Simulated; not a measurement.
# GaI3: a trial structure relaxed, part 2 of 2

Where does GaI3 go from the start given, Cu3Pd type (P4/mmm, No. 123)?

DFT PBE, scalar-relativistic, plane waves, PAW. Earlier steps stand in the parts before.

### 4 A further run, with the input changed

The input, input.yaml:

```yaml
crystal:
  lattice:
    - [5.9098855247, 0.0, 0.0]
    - [0.0, 5.9098855247, 0.0]
    - [0.0, 0.0, 4.0120756809]
  atoms:
    - { symbol: Ga, position: [0.0, 0.0, 0.0] }
    - { symbol: I, position: [0.0, 0.5, 0.5] }
    - { symbol: I, position: [0.5, 0.0, 0.5] }
    - { symbol: I, position: [0.5, 0.5, 0.0] }
basis:
  ecutwfc: 420
kpoints:
  mp_grid: { grid: [10, 10, 10] }
hamiltonian:
  xc: pbe
scf:
  occupations: { method: gaussian, width: 0.1 }
  convergence: { dr2_threshold: 0.0001 }
output:
  forces: true
  eigenvalues: true
  stress: true
```

Command:

```console
$ dft run input.yaml --threads 1 --pin off --max-ram 2560MiB --backend cpu --events-out ev --progress --plain --runs-dir out
```

What it wrote (excerpt; [...] marks lines left out):

```text
Warning: scf.convergence.dr2_threshold = 1e-4 eV is looser than this run's default, which is 1e-7 eV or tighter. The error in the forces grows as the threshold's square root, so leave the key out unless less accurate forces are enough
Warning: output.stress: scf.convergence.dr2_threshold = 1e-4 eV is looser than the 4e-10 eV advised for a printed stress (1e-10 eV for each atom of the cell: 4). What an SCF threshold leaves in a stress goes as its square root, and in the free energy as the threshold itself, and one [...]
Warning: RAYON_NUM_THREADS=1 ignored (pool sized by the plan → 1); use --threads N
[...]
Pseudopotentials: kind: paw
Pseudopotential: Ga, paw, valence charge 13, recommended cutoff 420 eV (normal), Ga.paw
Pseudopotential: I, paw, valence charge 17, recommended cutoff 420 eV (normal), I.paw
Functional definition: PBE
[...]
Crystal: 4 atoms, lattice volume = 140.129 Å³
Basis set: ecut = 420 eV, 2705 PW (Γ), exchange–correlation on 80×80×54 points (8 copies of the dense FFT grid, shifted against one another)
Bands: 39, of which v1, the nominal top of the filled ones, is band 32 counted from 1 (31 counted from 0)
Symmetry: 16 space group operations
Space group: P4/mmm (ITA 123), of the structure as read, at distance tolerance 5.2e-5 Å
k-points: 126 of 1000
[...]
SCF iter   1: F=—  HF=-26321.320342 eV  |F-HF|=—  |Δ(HF+E_count)|=         —  Δρ=1.88e-3  dr2=1.57e-2  ethr=1.77e-3  ⟨swp⟩=8.3  Hψ=21686  notcnv=0  defer=52
[...]
SCF iter   6: F=-26321.315592 eV  HF=-26321.315611 eV  |F-HF|=1.86e-5  |Δ(HF+E_count)|=   1.80e-5  Δρ=9.00e-5  dr2=8.80e-6  ethr=8.41e-8  ⟨swp⟩=11.2  Hψ=22484  notcnv=0
[...]
SCF converged after 6 iterations
Free energy (F): -26321.315592 eV
[...]
E sigma→0 (E₀):  -26321.306529 eV
Entropy (-TS):   -0.018126 eV (-4.531 meV/atom)
Fermi energy:    6.399361 eV
[...]
--- Forces (eV/Å), atoms counted from 1 ---
  atom   1  Ga    -0.00000000     0.00000000     0.00000000
  atom   2  I      0.00000000     0.00000000     0.00000000
  atom   3  I     -0.00000000    -0.00000000     0.00000000
  atom   4  I      0.00000000    -0.00000000     0.00000000
[...]
--- Stress (GPa, compression-positive) ---
        0.020834       0.000000       0.000000
        0.000000       0.020834       0.000000
        0.000000       0.000000      -0.025038
  P = ⅓ Tr σ = 0.0055 GPa (0.055 kbar)
--- Band table (eV; the first three rows and the last of 126) ---
[...]
```

Run time: 17 s. Hardware: 1 thread of Intel Xeon 6975P-C (Granite Rapids), shared host; peak memory 0.72 GiB.

### 5 Can this result be trusted?

The program finished normally, with warnings (force scf threshold loose, published levels not confirmed, stress scf threshold loose). Its log warns: «scf.convergence.dr2_threshold = 1e-4 eV is looser than this run's default, which is 1e-7 eV or tighter. The error in the forces grows as the threshold's square root ...»

In the input, scf.convergence.dr2_threshold is 0.0001. The threshold is looser than the default, so the loop may stop short of self-consistency.

The way back: delete scf.convergence.dr2_threshold (the default then holds).

```
    run     ending  energy change  pressure (GPa)  gap (eV)  force (eV/Å)  cycles     time
 step 3  converged              0             0.0      0.00          0.00       -  4.8 min
altered  converged   0.0 meV/atom             0.0      0.00          0.00       6     17 s
```

The changed convergence setting doesn't alter the result here (within 0.5 meV/atom).

### 6 Relaxation repeated

The input, input.yaml:

```yaml
crystal:
  lattice:
    - [5.9098855247, 0.0, 0.0]
    - [0.0, 5.9098855247, 0.0]
    - [0.0, 0.0, 4.0120756809]
  atoms:
    - { symbol: Ga, position: [0.0, 0.0, 0.0] }
    - { symbol: I, position: [0.0, 0.5, 0.5] }
    - { symbol: I, position: [0.5, 0.0, 0.5] }
    - { symbol: I, position: [0.5, 0.5, 0.0] }
basis:
  ecutwfc: 420
kpoints:
  mp_grid: { grid: [8, 8, 12] }
hamiltonian:
  xc: pbe
scf:
  occupations: { method: gaussian, width: 0.1 }
output:
  forces: true
  stress: true
  eigenvalues: true
relax:
  adjacent_minimum: "off"
  f_tol: 0.01
  max_steps: 80
  cell: { stress_tol: 0.05 }
```

Command:

```console
$ dft run input.yaml --threads 1 --pin off --max-ram 2560MiB --backend cpu --events-out ev --progress --plain --runs-dir out
```

What it wrote (excerpt; [...] marks lines left out):

```text
Warning: RAYON_NUM_THREADS=1 ignored (pool sized by the plan → 1); use --threads N
[...]
[... 4 set-up lines as earlier in the session ...]
[...]
Crystal: 4 atoms, lattice volume = 140.129 Å³
Basis set: ecut = 420 eV, 2705 PW (Γ), exchange–correlation on 80×80×54 points (8 copies of the dense FFT grid, shifted against one another)
Bands: 39, of which v1, the nominal top of the filled ones, is band 32 counted from 1 (31 counted from 0)
[... 2 set-up lines as earlier in the session ...]
k-points: 105 of 768
[...]
SCF iter   1: F=—  HF=-26321.316657 eV  |F-HF|=—  |Δ(HF+E_count)|=         —  Δρ=2.11e-3  dr2=1.72e-2  ethr=1.77e-3  ⟨swp⟩=8.2  Hψ=17982  notcnv=0  defer=45
[...]
  atom   3  I      0.00000000     0.00000000     0.00000000
  atom   4  I      0.00000000    -0.00000000     0.00000000
[...]
--- Stress (GPa, compression-positive) ---
        0.003125       0.000000       0.000000
        0.000000       0.003125       0.000000
        0.000000       0.000000       0.006756
  P = ⅓ Tr σ = 0.0043 GPa (0.043 kbar)
--- Band table (eV; the first three rows and the last of 105) ---
[...]
--- Relaxed structure (3 steps of the walk, 3 accepted, 1 SCFs on fresh bases) ---
  F+E_penalty+E_count = -26321.31296016 eV   max|allowed force component| = 2.929e-29 eV/Å   (the final SCF, on the basis selected at the relaxed cell)
  cell:  # Å, volume = 140.4028 Å³
    - [5.87553447674191, 0.0, 0.0]
    - [0.0, 5.87553447674191, 0.0]
    - [0.0, 0.0, 4.067064075610232]
  atoms:
    - { symbol: Ga, position: [-1.7821714717396914e-36, 2.068591886840713e-37, 0.0] }
    - { symbol: I, position: [5.091918490684833e-37, 0.5, 0.49999999999999994] }
    - { symbol: I, position: [0.5, -1.5912245283390102e-38, 0.49999999999999994] }
    - { symbol: I, position: [0.5, 0.5, 0.0] }
```

It took 61 s on 1 thread of Intel Xeon 6975P-C (Granite Rapids), shared host; peak memory 0.7 GiB.

The steps of the relaxation:

| step | E - E(step 1) (eV/cell) | largest force component (eV/Å) | pressure (GPa) | volume (Å³) |
| --- | --- | --- | --- | --- |
| 1 | 0.0000 | 0.0000 | 0.02 | 140.13 |
| 2 | -0.0004 | 0.0000 | 0.01 | 140.20 |
| 3 | -0.0013 | 0.0000 | 0.00 | 140.40 |
| 4 | -0.0013 | 0.0000 | 0.00 | 140.40 |

Step 1 is the start. Step 4 repeats the geometry before it on a plane-wave basis chosen anew for that cell, so its energy need not be comparable with the rows above.

|  | before | after | change |
| --- | --- | --- | --- |
| a (Å) | 5.910 | 5.876 | -0.6 % |
| b (Å) | 5.910 | 5.876 | -0.6 % |
| c (Å) | 4.012 | 4.067 | +1.4 % |
| volume (Å³/atom) | 35.03 | 35.10 | +0.2 % |
| shortest distance (Å) | 3.572 | 3.573 | 0.0 % |
| space group (0.01 Å) | P4/mmm | P4/mmm | same |

Forces and stress were held to the start's 16 operations: a distortion of lower symmetry was not tested.

### 7 Results

What follows sums up all 2 parts. Changes of volume or cell count from the first structure of part 1.

Formation energies count from the elements, computed with the same settings in runs not shown here.

| quantity | value |
| --- | --- |
| cell | a = 5.876 Å, b = 5.876 Å, c = 4.067 Å, α = 90.00°, β = 90.00°, γ = 90.00° |
| space group | P4/mmm (No. 123) |
| volume | 35.10 Å³/atom |
| gap on the mesh | none (metal) |
| formation energy from the elements | +0.111 eV/atom |

What this shows: The space group stayed P4/mmm, and from the first guess the volume went from 40.21 to 35.10 Å³/atom. The formation energy of +0.11 eV/atom is positive, so the elements lie lower than this structure; another structure of the compound can lie lower. The runs treat I without spin-orbit coupling. The final runs have no spin polarisation, so no magnetic state was tried and one may lie lower.
